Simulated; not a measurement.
# W3N: the cost of one run

Method: DFT PBE, scalar-relativistic, plane waves, PAW.

3 further runs of the same task are left out: 3 set aside as unsound or not needed.

## 1. The structure to begin with

It takes space group Fm-3m (No. 225, cubic). Conventional cell: a = 4.037 Å, b = 4.037 Å, c = 4.037 Å, α = 90.00°, β = 90.00°, γ = 90.00°. Around W (site symmetry m-3m) lie 12 W at 2.85 Å.

Coordinates:

```
W
1.0
     0.00000    2.01859    2.01859
     2.01859    0.00000    2.01859
     2.01859    2.01859    0.00000
W
1
Direct
  0.00000 0.00000 0.00000
```

This cell was relaxed beforehand with the same method: volume 16.45 Å³/atom, gap on the mesh none (metal).

## 6. Plan of the scan

Atoms count from 1 in the order of the input.

N is moved over the surface cell; relaxed at each place: the height of the adsorbate's atoms; substrate rigid; the origin of the map has the adsorbate above W3.

The axes are (1) position of N4 along the first surface vector, from above W3: 6 values from 0.000 to 0.833, periodic; (2) position of N4 along the second surface vector, from above W3: 6 values from 0.000 to 0.833, periodic.

Relaxed at each point: the height of the adsorbate's atoms; substrate rigid. Points are written as (first, second).

The two vectors of the plane (Å): (2.855, 0.000, 0.000); (-1.427, 2.472, 0.000).

(The set-up runs are not shown.)

## 7. The run at (0/6, 0/6) of the map's two axes

input.yaml

```yaml
crystal:
  lattice:
    - [2.8547213222, 0.0, 0.0]
    - [-1.4273606611, 2.4722611858, 0.0]
    - [0.0, 0.0, 20.19734231]
  atoms:
    - { symbol: W, position: [0.6666666667, 0.3333333333, 0.1980458586] }
    - { symbol: W, position: [0.3333333333, 0.6666666667, 0.3143385334] }
    - { symbol: W, position: [0.0, 0.0, 0.4306181564] }
    - { symbol: "N", position: [0.0, 0.0, 0.5464749837] }
basis:
  ecutwfc: 420
kpoints:
  mp_grid: { grid: [9, 9, 1] }
hamiltonian:
  xc: pbe
  pseudopotentials: { kind: paw, paw: { folder: soft_1 } }
scf:
  occupations: { method: gaussian, width: 0.1 }
output:
  forces: true
  eigenvalues: true
relax:
  adjacent_minimum: "off"
  f_tol: 0.025
  max_steps: 16
  constraints: [{ sites: [0, 1, 2] }, { sites: [3], fix: xy }]
efield:
  axis: 3
  dipole_correction: true
  ramp_width: 0.04
```

Started as:

```
> dft run input.yaml --threads 1 --pin off --max-ram 3072MiB --backend cpu --events-out ev --progress --plain --runs-dir out
```

Q: Estimate wall time and peak memory on 1 thread of AMD EPYC, shared host.

About 89 s, with a peak of 0.41 GiB.
